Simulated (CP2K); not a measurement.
# CH6GeSSi (SMILES [CH2]1[SiH2][S][GeH2]1) at PM6

What is the vertical electron affinity of CH6GeSSi at PM6? 

Program for the calculation: CP2K 2026.2.

4 further runs of the same task are left out: 2 that didn't finish, 2 set aside as unsound or not needed.

### 1 The system as given

CH6GeSSi has 10 atoms, charge 0, and is taken as a singlet. As SMILES, `[CH2]1[SiH2][S][GeH2]1`. The shape comes from a force field and isn't a relaxed structure.

Bond lengths: C1–Si2 1.849 Å, Si2–S3 2.125 Å, C1–Ge4 1.922 Å, S3–Ge4 2.194 Å, C1–H5 1.142 Å, C1–H6 1.130 Å, Si2–H7 1.445 Å, Si2–H8 1.502 Å, Ge4–H9 1.536 Å, Ge4–H10 1.598 Å. Some angles: C1–Si2–S3 91.2°, Si2–C1–Ge4 98.6°, Si2–S3–Ge4 82.9°, C1–Ge4–S3 87.2°, C1–Si2–H7 113.0°, C1–Si2–H8 112.8°, S3–Si2–H7 110.6°, S3–Si2–H8 110.4°, Si2–C1–H5 109.7°, Si2–C1–H6 111.4°.

### 2 The energy at PM6

File calc.inp:

```
&GLOBAL
  PROJECT calc
  RUN_TYPE ENERGY
  PRINT_LEVEL MEDIUM
&END GLOBAL

&FORCE_EVAL
  METHOD Quickstep
  &DFT
    CHARGE 0
    MULTIPLICITY 1
    &QS
      METHOD PM6
      EPS_DEFAULT 1.0E-10
      &SE
        &COULOMB
          CUTOFF [angstrom] 50
          RC_RANGE [angstrom] 0
        &END COULOMB
        &EXCHANGE
          CUTOFF [angstrom] 50
          RC_RANGE [angstrom] 0
        &END EXCHANGE
      &END SE
    &END QS
    &POISSON
      PERIODIC NONE
      POISSON_SOLVER ANALYTIC
    &END POISSON
    &SCF
      SCF_GUESS ATOMIC
      EPS_SCF 1.0E-07
      MAX_SCF 150
      ADDED_MOS 8
      &DIAGONALIZATION
        ALGORITHM STANDARD
      &END DIAGONALIZATION
      &MIXING
        METHOD DIRECT_P_MIXING
        ALPHA 0.4
      &END MIXING
    &END SCF
    &PRINT
      &MOMENTS
        PERIODIC F
        REFERENCE COM
        MAX_MOMENT 1
      &END MOMENTS
      &MO ON
        ENERGIES T
        OCCUPATION_NUMBERS T
        NDIGITS 6
        &EACH
          QS_SCF 0
        &END EACH
        ADD_LAST NUMERIC
      &END MO
      &HIRSHFELD OFF
      &END HIRSHFELD
    &END PRINT
  &END DFT
  &SUBSYS
    &CELL
      ABC [angstrom] 15.3 15.2 16.3
      PERIODIC NONE
    &END CELL
    &COORD
      UNIT bohr
      C     -1.2689511     0.8460304     0.5017223
      Si    -0.2449085     0.0241885    -2.7365124
      S      2.8646358    -2.0769980    -1.3088243
      Ge     1.4072790    -0.7732759     2.3479847
      H     -1.2738644     2.9910585     0.7417175
      H     -3.2514628     0.1555245     0.8906279
      H     -2.0032987    -1.6211960    -4.0243608
      H      0.6708528     2.2757972    -4.2031288
      H      3.0396245     1.1122928     3.8316087
      H      0.2171295    -3.0299869     3.9650234
    &END COORD
    &TOPOLOGY
      &CENTER_COORDINATES
      &END CENTER_COORDINATES
    &END TOPOLOGY
  &END SUBSYS
&END FORCE_EVAL
```

Run with:

```
$ OMP_NUM_THREADS=1 cp2k.psmp -i calc.inp -o calc.out
```

Log:

```text
CP2K| version string:                                       CP2K version 2026.2
[...]
 GLOBAL| Method name                                                        CP2K
[...]
 GLOBAL| Run type                                                         ENERGY
[...]
                             - Atoms:                                         10
[...]
                             - Spherical basis functions:                     32
[...]
 Number of electrons:                                                         24
[...]
     1 P_Mix/Diag. 0.40E+00    0.0     0.81446268       -14.0427664869 -1.40E+01
[...]
    30 DIIS/Diag.  0.19E-06    0.0     0.00000006       -19.2535915501 -1.99E-13
  *** SCF run converged in    30 steps ***
  Core-core repulsion energy [eV]:                           1229.48268820186581
  Core Hamiltonian energy [eV]:                              -810.88890632597884
  Two-electron integral energy [eV]:                        -1885.02130432747094
  Electronic energy [eV]:                                   -1753.39955848971454
  Total energy [eV]:                                         -523.91687028784850
  Atomic reference energy [eV]:                               531.95454166817365
  Heat of formation [kcal/mol]:                               185.35312000856646
[...]
 SE_DIPOLE| Moment [Debye]          2.25202682      -1.77538577      -1.64966778
 SE_DIPOLE| Derivative [a.u.]       0.00000000       0.00000000       0.00000000
 ENERGY| Total FORCE_EVAL ( QS ) energy [hartree]            -19.253591550126778
[...]
```

It took 0.92 s on 1 thread of Intel Xeon 6975P-C (Granite Rapids), shared host; peak memory 0.18 GiB.

### 3 The doublet anion, same level

File run.inp:

```
&GLOBAL
   PROJECT_NAME run
   RUN_TYPE ENERGY
   PRINT_LEVEL MEDIUM
&END GLOBAL
&FORCE_EVAL
   METHOD QUICKSTEP
   &DFT
      CHARGE -1
      MULTIPLICITY 2
      UKS T
      &QS
         METHOD PM6
         EPS_DEFAULT 1.0E-10
         &SE
            &COULOMB
               CUTOFF [angstrom] 50
               RC_RANGE [angstrom] 0
            &END COULOMB
            &EXCHANGE
               CUTOFF [angstrom] 50
               RC_RANGE [angstrom] 0
            &END EXCHANGE
         &END SE
      &END QS
      &POISSON
         PERIODIC NONE
         POISSON_SOLVER ANALYTIC
      &END POISSON
      &SCF
         SCF_GUESS ATOMIC
         EPS_SCF 1.0E-07
         MAX_SCF 100
         ADDED_MOS 8
         &DIAGONALIZATION
            ALGORITHM STANDARD
         &END DIAGONALIZATION
         &MIXING
            METHOD DIRECT_P_MIXING
            ALPHA 0.4
         &END MIXING
      &END SCF
      &PRINT
         &MOMENTS
            PERIODIC F
            REFERENCE COM
            MAX_MOMENT 1
         &END MOMENTS
         &MO ON
            ENERGIES T
            OCCUPATION_NUMBERS T
            NDIGITS 6
            &EACH
               QS_SCF 0
            &END EACH
            ADD_LAST NUMERIC
         &END MO
         &HIRSHFELD OFF
         &END HIRSHFELD
      &END PRINT
   &END DFT
   &SUBSYS
      &CELL
         ABC 15.3 15.2 16.3
         PERIODIC NONE
      &END CELL
      &COORD
         UNIT bohr
         C     -1.2689511     0.8460304     0.5017223
         Si    -0.2449085     0.0241885    -2.7365124
         S      2.8646358    -2.0769980    -1.3088243
         Ge     1.4072790    -0.7732759     2.3479847
         H     -1.2738644     2.9910585     0.7417175
         H     -3.2514628     0.1555245     0.8906279
         H     -2.0032987    -1.6211960    -4.0243608
         H      0.6708528     2.2757972    -4.2031288
         H      3.0396245     1.1122928     3.8316087
         H      0.2171295    -3.0299869     3.9650234
      &END COORD
      &TOPOLOGY
         &CENTER_COORDINATES
         &END CENTER_COORDINATES
      &END TOPOLOGY
   &END SUBSYS
&END FORCE_EVAL
```

Run with:

```
$ OMP_NUM_THREADS=1 cp2k.psmp -i run.inp > run.out 2>&1
```

Log:

```text
CP2K| version string:                                       CP2K version 2026.2
[...]
 GLOBAL| Method name                                                        CP2K
[...]
 GLOBAL| Run type                                                         ENERGY
[...]
                             - Atoms:                                         10
[...]
                             - Spherical basis functions:                     32
[...]
 Number of electrons:                                                         13
[...]
     1 P_Mix/Diag. 0.40E+00    0.0     0.41353486       -14.1079498697 -1.41E+01
[...]
    81 DIIS/Diag.  0.10E-06    0.0     0.00000010       -19.2871546871 -1.92E-13
  *** SCF run converged in    81 steps ***
  Core-core repulsion energy [eV]:                           1229.48268820186581
  Core Hamiltonian energy [eV]:                              -832.20868832802398
  Two-electron integral energy [eV]:                        -1844.20833913232491
  Electronic energy [eV]:                                   -1754.31285789418666
  Total energy [eV]:                                         -524.83016969232074
  Atomic reference energy [eV]:                               531.95454166817365
  Heat of formation [kcal/mol]:                               164.29193373821687
[...]
 SE_DIPOLE| Moment [Debye]          3.45004993      -2.62332560      -3.01140231
 SE_DIPOLE| Derivative [a.u.]       0.00000000       0.00000000       0.00000000
 ENERGY| Total FORCE_EVAL ( QS ) energy [hartree]            -19.287154687131739
[...]
```

Run time: 1 s. Hardware: 1 thread of Intel Xeon 6975P-C (Granite Rapids), shared host; peak memory 0.19 GiB.

### 4 What came out

Level: PM6.

| quantity | value |
| --- | --- |
| singlet CH6GeSSi: total energy | -19.25359 Eh |
| singlet CH6GeSSi: dipole moment | 3.31 D |
| singlet CH6GeSSi: HOMO energy | -8.83 eV |
| singlet CH6GeSSi: LUMO energy | -0.56 eV |
| singlet CH6GeSSi: HOMO–LUMO gap | 8.27 eV |
| singlet CH6GeSSi: heat of formation | 185.4 kcal/mol |
| doublet anion: total energy | -19.28715 Eh |
| doublet anion: HOMO energy (highest over α and β) | -1.33 eV |
| doublet anion: LUMO energy (lowest over α and β) | 4.07 eV |
| doublet anion: heat of formation | 164.3 kcal/mol |
| vertical electron affinity (to the doublet anion) | 0.913 eV |

What this shows: At fixed nuclei the extra electron is bound by 0.91 eV (88.1 kJ/mol). A minimal valence basis can't be trusted even for the sign of an electron affinity.
